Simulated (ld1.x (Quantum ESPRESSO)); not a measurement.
# Molybdenum: generating and testing a PAW potential, part 2 of 2

Do these settings give a usable potential? It is generated, then checked for transferability, scattering, ghosts and hardness.

ld1.x (Quantum ESPRESSO) 7.5; LDA (PZ), scalar-relativistic. The steps go on from the part before.

## 3. Testing the new file in other configurations

The input, Mo.test.in:

```
 &input
   title='Mo', zed=42., rel=1, dft='PZ', iswitch=2,
   config='[Kr] 4d5 5s1 5p0'
 /
 &test
   file_pseudo='Mo.UPF', nconf=10,
   configts(1)='4p6 4d5 5s1 5p0',
   configts(2)='4p6 4d5 5s0 5p0',
   configts(3)='4p6 4d4 5s0 5p0',
   configts(4)='4p6 4d3 5s0 5p0',
   configts(5)='4p6 4d4 5s1 5p1',
   configts(6)='4p6 4d5 5s0.5 5p0',
   configts(7)='4p6 4d6 5s0 5p0',
   configts(8)='4p5 4d5 5s1 5p0',
   configts(9)='4p6 4d5 5s1 5p0', lsdts(9)=1,
   configts(10)='4p6 4d5 5s0 5p0', lsdts(10)=1
 /
```

On the command line:

```sh
ld1.x < Mo.test.in > Mo.test.out
```

Mo.test.out, the pseudopotential blocks, each with the warnings that came before it:

```text
     ---------------------- Testing the pseudopotential ----------------------

     Mo
     scalar relativistic calculation

     atomic number is 42.00   valence charge is 12.00
     dft =SLA  PZ   NOGX NOGC   lsd =0 sic =0 latt =0  beta=0.20 tr2=1.0E-14
     mesh =1229 r(mesh) = 100.71859 xmin = -7.00 dx = 0.01250

     n l     nl             e AE (Ry)        e PS (Ry)    De AE-PS (Ry)
     2 1     4P   1( 6.00)       -2.83621       -2.83621        0.00000
     3 2     4D   1( 5.00)       -0.28925       -0.28925        0.00000
     1 0     5S   1( 1.00)       -0.31821       -0.31821        0.00000
     3 1     5P   1( 0.00)       -0.08560       -0.08560       -0.00000

     eps = 1.6E-15  iter =  3

     Etot =   -8088.835692 Ry,   -4044.417846 Ha, -110054.216145 eV
     Etotps =  -315.402289 Ry,    -157.701144 Ha,   -4291.266751 eV

     Ekin =     149.364960 Ry,      74.682480 Ha,    2032.213808 eV
     Encl =    -304.720587 Ry,    -152.360293 Ha,   -4145.934791 eV
     Ehrt =      78.363269 Ry,      39.181635 Ha,    1066.186594 eV
     Ecxc =    -238.409931 Ry,    -119.204966 Ha,   -3243.732361 eV
     (Ecc =     -44.254260 Ry,     -22.127130 Ha,    -602.109884 eV)

     ---------------------- End of pseudopotential test ----------------------

     ---------------------- Testing the pseudopotential ----------------------

     Mo
     scalar relativistic calculation

     atomic number is 42.00   valence charge is 12.00
     dft =SLA  PZ   NOGX NOGC   lsd =0 sic =0 latt =0  beta=0.20 tr2=1.0E-14
     mesh =1229 r(mesh) = 100.71859 xmin = -7.00 dx = 0.01250

     n l     nl             e AE (Ry)        e PS (Ry)    De AE-PS (Ry)
     2 1     4P   1( 6.00)       -3.34127       -3.33877       -0.00250
     3 2     4D   1( 5.00)       -0.78364       -0.78289       -0.00075
     1 0     5S   1( 0.00)       -0.74605       -0.74631        0.00025
     3 1     5P   1( 0.00)       -0.44623       -0.44705        0.00082

     eps = 1.9E-15  iter = 17

     Etot =   -8088.307543 Ry,   -4044.153771 Ha, -110047.030311 eV
     Etotps =  -314.873902 Ry,    -157.436951 Ha,   -4284.077685 eV
     dEtot_ae =       0.528149 Ry
     dEtot_ps =       0.528387 Ry,   Delta E=      -0.000238 Ry

     Ekin =     149.373375 Ry,      74.686687 Ha,    2032.328298 eV
     Encl =    -298.692040 Ry,    -149.346020 Ha,   -4063.912231 eV
     Ehrt =      72.578662 Ry,      36.289331 Ha,     987.483005 eV
     Ecxc =    -238.133899 Ry,    -119.066950 Ha,   -3239.976756 eV
     (Ecc =     -44.254260 Ry,     -22.127130 Ha,    -602.109884 eV)

     ---------------------- End of pseudopotential test ----------------------

     ---------------------- Testing the pseudopotential ----------------------

     Mo
     scalar relativistic calculation

     atomic number is 42.00   valence charge is 12.00
     dft =SLA  PZ   NOGX NOGC   lsd =0 sic =0 latt =0  beta=0.20 tr2=1.0E-14
     mesh =1229 r(mesh) = 100.71859 xmin = -7.00 dx = 0.01250

     n l     nl             e AE (Ry)        e PS (Ry)    De AE-PS (Ry)
     2 1     4P   1( 6.00)       -4.18173       -4.19332        0.01159  !
     3 2     4D   1( 4.00)       -1.54772       -1.55371        0.00600  !
     1 0     5S   1( 0.00)       -1.32339       -1.32388        0.00049
     3 1     5P   1( 0.00)       -0.94261       -0.96043        0.01782  !

     eps = 3.2E-16  iter = 10

     Etot =   -8087.153415 Ry,   -4043.576708 Ha, -110031.327610 eV
     Etotps =  -313.718128 Ry,    -156.859064 Ha,   -4268.352570 eV
     dEtot_ae =       1.682276 Ry
     dEtot_ps =       1.684161 Ry,   Delta E=      -0.001885 Ry

     Ekin =     145.966575 Ry,      72.983288 Ha,    1985.976432 eV
     Encl =    -286.158160 Ry,    -143.079080 Ha,   -3893.380115 eV
     Ehrt =      63.793649 Ry,      31.896824 Ha,     867.956807 eV
     Ecxc =    -237.320191 Ry,    -118.660096 Ha,   -3228.905694 eV
     (Ecc =     -44.254260 Ry,     -22.127130 Ha,    -602.109884 eV)

     ---------------------- End of pseudopotential test ----------------------

     Warning: n=2, l=1 expected 0 nodes, found 1
     ---------------------- Testing the pseudopotential ----------------------

     Mo
     scalar relativistic calculation

     atomic number is 42.00   valence charge is 12.00
     dft =SLA  PZ   NOGX NOGC   lsd =0 sic =0 latt =0  beta=0.20 tr2=1.0E-14
     mesh =1229 r(mesh) = 100.71859 xmin = -7.00 dx = 0.01250

     n l     nl             e AE (Ry)        e PS (Ry)    De AE-PS (Ry)
     2 1     4P   1( 6.00)       -5.15483       -5.19959        0.04475  !
     3 2     4D   1( 3.00)       -2.43358       -2.46256        0.02898  !
     1 0     5S   1( 0.00)       -1.97954       -1.98533        0.00580  !
     3 1     5P   1( 0.00)       -1.52382       -1.60597        0.08215  !

     eps = 6.5E-16  iter =  9

     Etot =   -8085.171789 Ry,   -4042.585894 Ha, -110004.366206 eV
     Etotps =  -311.720674 Ry,    -155.860337 Ha,   -4241.175824 eV
     dEtot_ae =       3.663903 Ry
     dEtot_ps =       3.681615 Ry,   Delta E=      -0.017712 Ry

     Ekin =     139.574087 Ry,      69.787043 Ha,    1899.002192 eV
     Encl =    -269.408584 Ry,    -134.704292 Ha,   -3665.490516 eV
     Ehrt =      54.347855 Ry,      27.173927 Ha,     739.440230 eV
     Ecxc =    -236.234031 Ry,    -118.117015 Ha,   -3214.127730 eV
     (Ecc =     -44.254260 Ry,     -22.127130 Ha,    -602.109884 eV)

     ---------------------- End of pseudopotential test ----------------------

     ---------------------- Testing the pseudopotential ----------------------

     Mo
     scalar relativistic calculation

     atomic number is 42.00   valence charge is 12.00
     dft =SLA  PZ   NOGX NOGC   lsd =0 sic =0 latt =0  beta=0.20 tr2=1.0E-14
     mesh =1229 r(mesh) = 100.71859 xmin = -7.00 dx = 0.01250

     n l     nl             e AE (Ry)        e PS (Ry)    De AE-PS (Ry)
     2 1     4P   1( 6.00)       -3.12496       -3.12349       -0.00147
     3 2     4D   1( 4.00)       -0.51885       -0.51476       -0.00409
     1 0     5S   1( 1.00)       -0.43704       -0.43310       -0.00395
     3 1     5P   1( 1.00)       -0.16366       -0.16410        0.00044

     eps = 7.4E-15  iter = 18

     Etot =   -8088.559369 Ry,   -4044.279684 Ha, -110050.456579 eV
     Etotps =  -315.127030 Ry,    -157.563515 Ha,   -4287.521663 eV
     dEtot_ae =       0.276323 Ry
     dEtot_ps =       0.275259 Ry,   Delta E=       0.001064 Ry

     Ekin =     147.463180 Ry,      73.731590 Ha,    2006.338779 eV
     Encl =    -299.971199 Ry,    -149.985600 Ha,   -4081.316084 eV
     Ehrt =      75.377903 Ry,      37.688952 Ha,    1025.568622 eV
     Ecxc =    -237.996914 Ry,    -118.998457 Ha,   -3238.112980 eV
     (Ecc =     -44.254260 Ry,     -22.127130 Ha,    -602.109884 eV)

     ---------------------- End of pseudopotential test ----------------------

     ---------------------- Testing the pseudopotential ----------------------

     Mo
     scalar relativistic calculation

     atomic number is 42.00   valence charge is 12.00
     dft =SLA  PZ   NOGX NOGC   lsd =0 sic =0 latt =0  beta=0.20 tr2=1.0E-14
     mesh =1229 r(mesh) = 100.71859 xmin = -7.00 dx = 0.01250

     n l     nl             e AE (Ry)        e PS (Ry)    De AE-PS (Ry)
     2 1     4P   1( 6.00)       -3.07739       -3.07614       -0.00125
     3 2     4D   1( 5.00)       -0.52650       -0.52618       -0.00033
     1 0     5S   1( 0.50)       -0.52629       -0.52643        0.00014
     3 1     5P   1( 0.00)       -0.25914       -0.25930        0.00016

     eps = 8.2E-15  iter = 10

     Etot =   -8088.625224 Ry,   -4044.312612 Ha, -110051.352582 eV
     Etotps =  -315.191743 Ry,    -157.595872 Ha,   -4288.402131 eV
     dEtot_ae =       0.210468 Ry
     dEtot_ps =       0.210546 Ry,   Delta E=      -0.000078 Ry

     Ekin =     149.437902 Ry,      74.718951 Ha,    2033.206233 eV
     Encl =    -301.891972 Ry,    -150.945986 Ha,   -4107.449529 eV
     Ehrt =      75.539061 Ry,      37.769530 Ha,    1027.761279 eV
     Ecxc =    -238.276733 Ry,    -119.138367 Ha,   -3241.920113 eV
     (Ecc =     -44.254260 Ry,     -22.127130 Ha,    -602.109884 eV)

     ---------------------- End of pseudopotential test ----------------------

     ---------------------- Testing the pseudopotential ----------------------

     Mo
     scalar relativistic calculation

     atomic number is 42.00   valence charge is 12.00
     dft =SLA  PZ   NOGX NOGC   lsd =0 sic =0 latt =0  beta=0.20 tr2=1.0E-14
     mesh =1229 r(mesh) = 100.71859 xmin = -7.00 dx = 0.01250

     n l     nl             e AE (Ry)        e PS (Ry)    De AE-PS (Ry)
     2 1     4P   1( 6.00)       -2.68908       -2.68462       -0.00446
     3 2     4D   1( 6.00)       -0.18506       -0.18484       -0.00022
     1 0     5S   1( 0.00)       -0.27344       -0.27464        0.00121
     3 1     5P   1( 0.00)       -0.06361       -0.06448        0.00087

     eps = 9.5E-15  iter = 10

     Etot =   -8088.775310 Ry,   -4044.387655 Ha, -110053.394612 eV
     Etotps =  -315.340909 Ry,    -157.670454 Ha,   -4290.431636 eV
     dEtot_ae =       0.060382 Ry
     dEtot_ps =       0.061380 Ry,   Delta E=      -0.000998 Ry

     Ekin =     150.421099 Ry,      75.210550 Ha,    2046.583313 eV
     Encl =    -307.031842 Ry,    -153.515921 Ha,   -4177.381025 eV
     Ehrt =      79.922420 Ry,      39.961210 Ha,    1087.399922 eV
     Ecxc =    -238.652586 Ry,    -119.326293 Ha,   -3247.033846 eV
     (Ecc =     -44.254260 Ry,     -22.127130 Ha,    -602.109884 eV)

     ---------------------- End of pseudopotential test ----------------------

     ---------------------- Testing the pseudopotential ----------------------

     Mo
     scalar relativistic calculation

     atomic number is 42.00   valence charge is 12.00
     dft =SLA  PZ   NOGX NOGC   lsd =0 sic =0 latt =0  beta=0.20 tr2=1.0E-14
     mesh =1229 r(mesh) = 100.71859 xmin = -7.00 dx = 0.01250

     n l     nl             e AE (Ry)        e PS (Ry)    De AE-PS (Ry)
     2 1     4P   1( 5.00)       -3.68229       -3.70549        0.02320  !
     3 2     4D   1( 5.00)       -1.02467       -1.03567        0.01100  !
     1 0     5S   1( 1.00)       -0.84623       -0.84544       -0.00079
     3 1     5P   1( 0.00)       -0.51633       -0.52835        0.01202  !

     eps = 3.0E-15  iter = 17

     Etot =   -8085.595039 Ry,   -4042.797519 Ha, -110010.124816 eV
     Etotps =  -312.149038 Ry,    -156.074519 Ha,   -4247.004024 eV
     dEtot_ae =       3.240653 Ry
     dEtot_ps =       3.253250 Ry,   Delta E=      -0.012598 Ry

     Ekin =     140.766667 Ry,      70.383333 Ha,    1915.228069 eV
     Encl =    -284.750400 Ry,    -142.375200 Ha,   -3874.226563 eV
     Ehrt =      69.146593 Ry,      34.573296 Ha,     940.787320 eV
     Ecxc =    -237.311897 Ry,    -118.655949 Ha,   -3228.792850 eV
     (Ecc =     -44.254260 Ry,     -22.127130 Ha,    -602.109884 eV)

     ---------------------- End of pseudopotential test ----------------------

     ---------------------- Testing the pseudopotential ----------------------

     Mo
     scalar relativistic calculation

     atomic number is 42.00   valence charge is 12.00
     dft =SLA  PZ   NOGX NOGC   lsd =1 sic =0 latt =0  beta=0.20 tr2=1.0E-14
     mesh =1229 r(mesh) = 100.71859 xmin = -7.00 dx = 0.01250

     n l     nl             e AE (Ry)        e PS (Ry)    De AE-PS (Ry)
     2 1     4P   1( 3.00)       -2.87852       -2.87926        0.00075
     3 2     4D   1( 5.00)       -0.34200       -0.34191       -0.00010
     1 0     5S   1( 1.00)       -0.35557       -0.35550       -0.00007
     3 1     5P   1( 0.00)       -0.10433       -0.10440        0.00006
     2 1     4P   2( 3.00)       -2.68471       -2.68489        0.00018
     3 2     4D   2( 0.00)       -0.12641       -0.12763        0.00122
     1 0     5S   2( 0.00)       -0.19007       -0.19048        0.00041
     3 1     5P   2( 0.00)       -0.01706       -0.01730        0.00024

     eps = 3.9E-15  iter =  9

     Etot =   -8089.124077 Ry,   -4044.562038 Ha, -110058.139824 eV
     Etotps =  -315.689338 Ry,    -157.844669 Ha,   -4295.172256 eV
     dEtot_ae =      -0.288385 Ry
     dEtot_ps =      -0.287049 Ry,   Delta E=      -0.001336 Ry

     Ekin =     149.672523 Ry,      74.836261 Ha,    2036.398412 eV
     Encl =    -305.429609 Ry,    -152.714804 Ha,   -4155.581528 eV
     Ehrt =      78.828869 Ry,      39.414435 Ha,    1072.521404 eV
     Ecxc =    -238.761121 Ry,    -119.380561 Ha,   -3248.510545 eV
     (Ecc =     -44.254260 Ry,     -22.127130 Ha,    -602.109884 eV)

     ---------------------- End of pseudopotential test ----------------------

     ---------------------- Testing the pseudopotential ----------------------

     Mo
     scalar relativistic calculation

     atomic number is 42.00   valence charge is 12.00
     dft =SLA  PZ   NOGX NOGC   lsd =1 sic =0 latt =0  beta=0.20 tr2=1.0E-14
     mesh =1229 r(mesh) = 100.71859 xmin = -7.00 dx = 0.01250

     n l     nl             e AE (Ry)        e PS (Ry)    De AE-PS (Ry)
     2 1     4P   1( 3.00)       -3.39819       -3.39620       -0.00199
     3 2     4D   1( 5.00)       -0.84683       -0.84588       -0.00095
     1 0     5S   1( 0.00)       -0.78507       -0.78518        0.00011
     3 1     5P   1( 0.00)       -0.46936       -0.47071        0.00135
     2 1     4P   2( 3.00)       -3.20057       -3.19843       -0.00213
     3 2     4D   2( 0.00)       -0.63837       -0.63864        0.00026
     1 0     5S   2( 0.00)       -0.64123       -0.64171        0.00048
     3 1     5P   2( 0.00)       -0.37434       -0.37465        0.00031

     eps = 3.8E-15  iter = 14

     Etot =   -8088.556758 Ry,   -4044.278379 Ha, -110050.421055 eV
     Etotps =  -315.121873 Ry,    -157.560936 Ha,   -4287.451498 eV
     dEtot_ae =       0.278934 Ry
     dEtot_ps =       0.280416 Ry,   Delta E=      -0.001482 Ry

     Ekin =     149.635142 Ry,      74.817571 Ha,    2035.889826 eV
     Encl =    -299.216811 Ry,    -149.608406 Ha,   -4071.052108 eV
     Ehrt =      72.894418 Ry,      36.447209 Ha,     991.779088 eV
     Ecxc =    -238.434623 Ry,    -119.217311 Ha,   -3244.068304 eV
     (Ecc =     -44.254260 Ry,     -22.127130 Ha,    -602.109884 eV)

     ---------------------- End of pseudopotential test ----------------------
```

The tests as a table, with energies relative to 4p6 4d5 5s1 5p0. Spin-polarised rows fill open shells by Hund's rule and count from the unpolarised reference. A star marks tests that logged a warning. The frozen-core shift comes from a second all-electron run, not shown, with the core orbitals held at their reference shape; it is that run's ΔE less the relaxed one.

| valence configuration | charge | ΔE all-electron (eV) | error AE − PS (meV) | frozen-core shift (meV) |
| --- | --- | --- | --- | --- |
| 4p6 4d5 5s0 5p0 | +1 | 7.186 | -3.2 | +1.8 |
| 4p6 4d4 5s0 5p0 | +2 | 22.889 | -26 | +5.0 |
| 4p6 4d3 5s0 5p0 * | +3 | 49.850 | -241 | +40 |
| 4p6 4d4 5s1 5p1 | 0 | 3.760 | +14 | +1.5 |
| 4p6 4d5 5s0.5 5p0 | +0.5 | 2.864 | -1.1 | +0.7 |
| 4p6 4d6 5s0 5p0 | 0 | 0.822 | -14 | +4.2 |
| 4p5 4d5 5s1 5p0 | +1 | 44.091 | -171 | +45 |
| 4p6 4d5 5s1 5p0 (spin-polarised) | 0 | -3.924 | -18 | +4.5 |
| 4p6 4d5 5s0 5p0 (spin-polarised) | +1 | 3.795 | -20 | +6.4 |

## 4. Logarithmic derivatives

Taken from the files of the generation run. The phase is arctan(r·u′/u) with u = r·R, unwrapped, with energies in Ry. A pole is an energy at which the radial function vanishes at the test radius. The pseudo phase is shifted by a multiple of π to meet the all-electron one at the reference energy. Levels narrower than the energy grid can be missing from the poles. Left out: p, where the overlap operator is not positive , so their phases aren't trusted. The last column is the largest difference on the grid between −1 and +1 Ry.

```tsv
channel	radius (bohr)	reference (Ry)	poles AE	poles PS	window around the reference with phases within 0.05 rad (Ry)	largest difference near zero (rad)
s	3.30	-0.32	-4.73, 0.86	-4.51, 0.86	-4.5 to 2.7	0.000
d	3.30	-0.29	-0.10, 3.38	-0.10, 3.38	the whole range	0.000
```

Phases (rad) along the scan:

```csv
E (Ry),s AE,s PS,d AE,d PS
-5.00,1.423,1.425,1.435,1.435
-4.48,-1.723,-1.715,1.427,1.427
-3.96,-1.736,-1.737,1.418,1.418
-3.44,-1.752,-1.752,1.407,1.407
-2.92,-1.772,-1.773,1.393,1.393
-2.40,-1.801,-1.802,1.374,1.374
-1.88,-1.847,-1.847,1.346,1.346
-1.36,-1.935,-1.935,1.300,1.300
-0.84,-2.182,-2.182,1.188,1.187
-0.32,-3.540,-3.540,-0.804,-0.804
0.20,-4.488,-4.488,-1.762,-1.762
0.72,-4.682,-4.683,-1.994,-1.994
1.24,-4.778,-4.778,-2.687,-2.687
1.76,-4.859,-4.862,-4.144,-4.144
2.28,-4.971,-4.982,-4.509,-4.509
2.80,-5.234,-5.323,-4.635,-4.635
3.32,-6.442,-6.936,-4.705,-4.705
3.84,-7.439,-7.585,-4.761,-4.761
4.36,-7.655,-7.740,-4.817,-4.818
4.88,-7.744,-7.818,-4.899,-4.899
```

## 5. Cutoff and ghost test in a Bessel basis

This step uses the generator's waves and projectors in a separate script. Basis: spherical Bessel functions vanishing at 20 bohr, q² up to the cutoff; potential fixed at the reference.

No cutoffs are read. The overlap operator is not positive in p (lowest eigenvalue -1.987), so the test is not defined there. Ghost test: ghost state, bound below the all-electron valence or empty levels of the same l: s at -61.2 eV (p not tested).

## 6. Results

The summary covers parts 1 to 2.

```
                                                quantity                                                       value
                                                 cutoffs                                              not determined
                                            bound ghosts                                              s at -61.19 eV
         largest test error (AE − PS), unpolarised tests  -241 meV, for 4p6 4d3 5s0 5p0 (this test logged a warning)
largest phase difference near zero energy, channels read                                                   0.000 rad
         lowest eigenvalue of the overlap (Bessel basis)                                                  -1.987 (p)
               density cutoff estimated by the generator                                                      205 Ry
```

What this shows: A bound ghost (s) makes it unfit for use: electrons can fall into a state that the atom doesn't have. Close by lies the frozen 4s level (-64.4 eV). The overlap operator is not positive definite in p, so a plane-wave run would break down once the basis is large enough. By total energies transferability is poor: the largest error is 241 meV on 49.8 eV, for 4p6 4d3 5s0 5p0. That test lies far up in energy; among those under 40 eV, nearer to bonding, the largest error is 26 meV. Freezing the core alone would shift it much less, so the error comes from the pseudisation. No cutoffs are read. Near zero energy the phases of the channels with partial waves that could be evaluated agree within 0.001 rad. All of this concerns the isolated atom, not yet a solid.

Cost: the calculation behind this took 4.7 s of wall time on one thread (processor not recorded).
